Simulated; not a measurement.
# In2S: a trial structure relaxed, part 2 of 2

Aim: relax In2S from this start, ThCu2 type (P6/mmm, No. 191), and see where it ends.

DFT PBE, scalar-relativistic, plane waves, PAW. The steps go on from the part before.

## (4) The relaxation

input.yaml reads:

```yaml
crystal:
  lattice:
    - [4.9727570866, 0.0, 0.0]
    - [-2.4863785433, 4.3065339639, 0.0]
    - [0.0, 0.0, 3.7512340732]
  atoms:
    - { symbol: In, position: [0.3333333333, 0.6666666667, 0.5] }
    - { symbol: In, position: [0.6666666667, 0.3333333333, 0.5] }
    - { symbol: S, position: [0.0, 0.0, 0.0] }
basis:
  ecutwfc: 420
kpoints:
  mp_grid: { grid: [12, 12, 12] }
hamiltonian:
  xc: pbe
scf:
  occupations: { method: gaussian, width: 0.1 }
output:
  forces: true
  stress: true
  eigenvalues: true
relax:
  adjacent_minimum: "off"
  f_tol: 0.01
  max_steps: 80
  cell: { stress_tol: 0.05 }
```

Launch:

```bash
dft run input.yaml --threads 1 --pin off --max-ram 2560MiB --backend cpu --events-out ev --progress --plain --runs-dir out
```

Output, cut to the lines that bear on the results:

```text
Warning: RAYON_NUM_THREADS=1 ignored (pool sized by the plan → 1); use --threads N
[...]
Pseudopotentials: kind: paw
Pseudopotential: In, paw, valence charge 13, recommended cutoff 420 eV (normal), In.paw
Pseudopotential: S, paw, valence charge 6, recommended cutoff 420 eV (normal), S.paw
Functional definition: PBE
[...]
Crystal: 3 atoms, lattice volume = 80.334 Å³
Basis set: ecut = 420 eV, 1567 PW (Γ), exchange–correlation on 72×72×54 points (8 copies of the dense FFT grid, shifted against one another)
Bands: 20, of which v1, the nominal top of the filled ones, is band 16 counted from 1 (15 counted from 0)
Symmetry: 24 space group operations
Space group: P6/mmm (ITA 191), of the structure as read, at distance tolerance 4.3e-5 Å
k-points: 133 of 1728
[...]
SCF iter   1: F=—  HF=-12097.390692 eV  |F-HF|=—  |Δ(HF+E_count)|=         —  Δρ=4.74e-3  dr2=4.82e-2  ethr=1.77e-3  ⟨swp⟩=6.0  Hψ=13055  notcnv=0
[...]
        0.000000      -0.000000       0.002574
  P = ⅓ Tr σ = 0.0036 GPa (0.036 kbar)
--- Band table (eV; the first three rows and the last of 133) ---
  k-point 0: bands = ["-7.2996", "-7.1831", "-7.1831", "-7.0937", "-7.0937", "-6.9341", "-6.9341", "-6.8960", "-6.8529", "-6.8529", "-4.3379", "1.0239", "5.5141", "5.5141", "6.8099", "7.0757", "7.6135", "7.6135", "12.3149", "13.0844"]
[...]
--- Relaxed structure (3 steps of the walk, 3 accepted, 1 SCFs on fresh bases) ---
  F+E_penalty+E_count = -12097.38074434 eV   max|allowed force component| = 3.269e-16 eV/Å   (the final SCF, on the basis selected at the relaxed cell)
  cell:  # Å, volume = 79.6679 Å³
    - [4.972959502728408, -2.9594434005471603e-34, 3.051926006814259e-34]
    - [-2.486479751364204, 4.3067092613540305, -6.63919536483636e-19]
    - [2.302241719472562e-34, -5.783113770873745e-19, 3.719827584374259]
  atoms:
    - { symbol: In, position: [0.33333333333333326, 0.6666666666666665, 0.5] }
    - { symbol: In, position: [0.6666666666666665, 0.33333333333333326, 0.5] }
    - { symbol: S, position: [-1.9509857039361498e-35, -3.905333354089883e-35, 0.0] }
```

Run time: 78 s. Hardware: 1 thread of Intel Xeon Platinum 8259CL at 2.50GHz (Skylake/Cascade Lake), shared host; peak memory 0.55 GiB.

Relaxation path:

```csv
step,energy from step 1 (eV/cell),largest force component (eV/Å),pressure (GPa),volume (Å³)
1,0.0000,0.0000,-0.19,80.33
2,-0.0008,0.0000,-0.05,79.86
3,-0.0009,0.0000,0.00,79.67
4,-0.0007,0.0000,0.00,79.67
```

Step 1 is the start. Step 4 repeats the geometry before it on a plane-wave basis chosen anew for that cell, so its energy need not be comparable with the rows above.

|  | before | after | change |
| --- | --- | --- | --- |
| a (Å) | 4.973 | 4.973 | 0.0 % |
| b (Å) | 4.973 | 4.973 | 0.0 % |
| c (Å) | 3.751 | 3.720 | -0.8 % |
| volume (Å³/atom) | 26.78 | 26.56 | -0.8 % |
| shortest distance (Å) | 2.871 | 2.871 | 0.0 % |
| space group (0.01 Å) | P6/mmm | P6/mmm | same |

The run keeps the 24 symmetry operations of the start, so it could not have lowered the symmetry.

## (5) Variant: dr2_threshold 1.0e-08

input.yaml reads:

```yaml
crystal:
  lattice:
    - [4.9729595027, 0.0, 0.0]
    - [-2.4864797514, 4.3067092614, 0.0]
    - [0.0, 0.0, 3.7198275844]
  atoms:
    - { symbol: In, position: [0.3333333333, 0.6666666667, 0.5] }
    - { symbol: In, position: [0.6666666667, 0.3333333333, 0.5] }
    - { symbol: S, position: [0.0, 0.0, 0.0] }
basis:
  ecutwfc: 420
kpoints:
  mp_grid: { grid: [12, 12, 12] }
hamiltonian:
  xc: pbe
scf:
  occupations: { method: gaussian, width: 0.1 }
  convergence: { dr2_threshold: 1.0e-08 }
output:
  forces: true
  eigenvalues: true
  stress: true
```

Launch:

```bash
dft run input.yaml --threads 1 --pin off --max-ram 2560MiB --backend cpu --events-out ev --progress --plain --runs-dir out
```

Output, cut to the lines that bear on the results:

```text
Warning: output.stress: scf.convergence.dr2_threshold = 1e-8 eV is looser than the 3e-10 eV advised for a printed stress (1e-10 eV for each atom of the cell: 3). What an SCF threshold leaves in a stress goes as its square root, and in the free energy as the threshold itself, and one [...]
Warning: RAYON_NUM_THREADS=1 ignored (pool sized by the plan → 1); use --threads N
[...]
[... 4 set-up lines as earlier in the session ...]
[...]
Crystal: 3 atoms, lattice volume = 79.668 Å³
Basis set: ecut = 420 eV, 1555 PW (Γ), exchange–correlation on 72×72×50 points (8 copies of the dense FFT grid, shifted against one another)
Bands: 20, of which v1, the nominal top of the filled ones, is band 16 counted from 1 (15 counted from 0)
[... 2 set-up lines as earlier in the session ...]
k-points: 133 of 1728
[...]
SCF iter   1: F=—  HF=-12097.391629 eV  |F-HF|=—  |Δ(HF+E_count)|=         —  Δρ=4.79e-3  dr2=4.88e-2  ethr=1.77e-3  ⟨swp⟩=6.0  Hψ=13038  notcnv=0
[...]
SCF iter   8: F=-12097.380744 eV  HF=-12097.380744 eV  |F-HF|=4.40e-10  |Δ(HF+E_count)|=   6.31e-9  Δρ=1.05e-6  dr2=1.81e-9  ethr=3.13e-11  ⟨swp⟩=4.2  Hψ=8450  notcnv=0
[...]
SCF converged after 8 iterations
Free energy (F): -12097.380744 eV
[...]
E sigma→0 (E₀):  -12097.379412 eV
Entropy (-TS):   -0.002664 eV (-0.888 meV/atom)
Fermi energy:    7.612283 eV
[...]
--- Forces (eV/Å), atoms counted from 1 ---
  atom   1  In    -0.00000000    -0.00000000     0.00000000
  atom   2  In     0.00000000     0.00000000     0.00000000
  atom   3  S      0.00000000     0.00000000     0.00000000
[...]
--- Stress (GPa, compression-positive) ---
        0.004125       0.000000       0.000000
        0.000000       0.004125       0.000000
        0.000000       0.000000       0.002617
  P = ⅓ Tr σ = 0.0036 GPa (0.036 kbar)
--- Band table (eV; the first three rows and the last of 133) ---
  k-point 0: bands = ["-7.2997", "-7.1831", "-7.1831", "-7.0938", "-7.0938", "-6.9341", "-6.9341", "-6.8960", "-6.8530", "-6.8530", "-4.3380", "1.0239", "5.5141", "5.5141", "6.8098", "7.0757", "7.6135", "7.6135", "12.3149", "13.0844"]
[...]
```

Run time: 24 s. Hardware: 1 thread of Intel Xeon Platinum 8259CL at 2.50GHz (Skylake/Cascade Lake), shared host; peak memory 0.51 GiB.

| run | ending | energy change | pressure (GPa) | gap (eV) | force (eV/Å) | cycles | time |
| --- | --- | --- | --- | --- | --- | --- | --- |
| step 4 | converged | 0 | 0.0 | 0.00 | 0.00 | - | 78 s |
| variant | converged | 0.0 meV/atom | 0.0 | 0.00 | 0.00 | 8 | 24 s |

The changed convergence setting doesn't alter the result here (within 0.5 meV/atom).

## (6) Results

This closing draws on all 2 parts. Changes of volume or cell count from the first structure of part 1.

Formation energies count from the elements, computed with the same settings in runs not shown here.

| quantity | value |
| --- | --- |
| cell | a = 4.973 Å, b = 4.973 Å, c = 3.720 Å, α = 90.00°, β = 90.00°, γ = 120.00° |
| space group | P6/mmm (No. 191) |
| volume | 26.56 Å³/atom |
| gap on the mesh | none (metal) |
| formation energy from the elements | +0.123 eV/atom |

The space group stayed P6/mmm, and from the first guess the volume went from 22.48 to 26.56 Å³/atom. The formation energy of +0.12 eV/atom is positive, so the elements lie lower than this structure; another structure of the compound can lie lower. The final runs have no spin polarisation, so no magnetic state was tried and one may lie lower.
